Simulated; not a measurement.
# Cs3Bi: the cost of one run

Method: DFT PBE, scalar-relativistic, plane waves, PAW.

## 1. The structure to begin with

The structure is cubic, space group Fm-3m (No. 225). The conventional cell has a = 9.393 Å, b = 9.393 Å, c = 9.393 Å, α = 90.00°, β = 90.00°, γ = 90.00°. Around Cs (site symmetry -43m) lie 4 Cs at 4.07 Å and 4 Bi at 4.07 Å. Around Cs (site symmetry m-3m) lie 8 Cs at 4.07 Å. Bi (site symmetry m-3m) is surrounded by 8 Cs at 4.07 Å.

Coordinates:

```xyz
4
Lattice="0.0000 4.6966 4.6966 4.6966 0.0000 4.6966 4.6966 4.6966 0.0000" Properties=species:S:1:pos:R:3 pbc="T T T"
Cs    2.3483    2.3483    2.3483
Cs    7.0449    7.0449    7.0449
Cs    4.6966    4.6966    4.6966
Bi    0.0000    0.0000    0.0000
```

The structure comes from the Materials Project (structure only).

## 2. A distortion of lower symmetry

The change: strain xx, yy, zz, yz, xz, xy = +1.2, +1.2, +1.2, -1.0, -1.0, -1.0 %; atoms moved by 0.25 Å root mean square, at most 0.35 Å.

The input, input.yaml:

```yaml
crystal:
  lattice:
    - [-0.0939318765, 4.7046250004, 4.7046250004]
    - [4.7046250004, -0.0939318765, 4.7046250004]
    - [4.7046250004, 4.7046250004, -0.0939318765]
  atoms:
    - { symbol: Cs, position: [0.2717310835, 0.2717310835, 0.2717310835] }
    - { symbol: Cs, position: [0.7282689165, 0.7282689165, 0.7282689165] }
    - { symbol: Cs, position: [0.5, 0.5, 0.5] }
    - { symbol: Bi, position: [0.0, 0.0, 0.0] }
basis:
  ecutwfc: 420
kpoints:
  mp_grid: { grid: [8, 8, 8] }
hamiltonian:
  xc: pbe
scf:
  occupations: { method: gaussian, width: 0.05 }
output:
  forces: true
  stress: true
  eigenvalues: true
  populations: true
```

**Question.** How long does this run take on 1 thread of an x86-64 CPU, shared host, and how much memory does it need?

About 12 s, with a peak of 0.65 GiB.
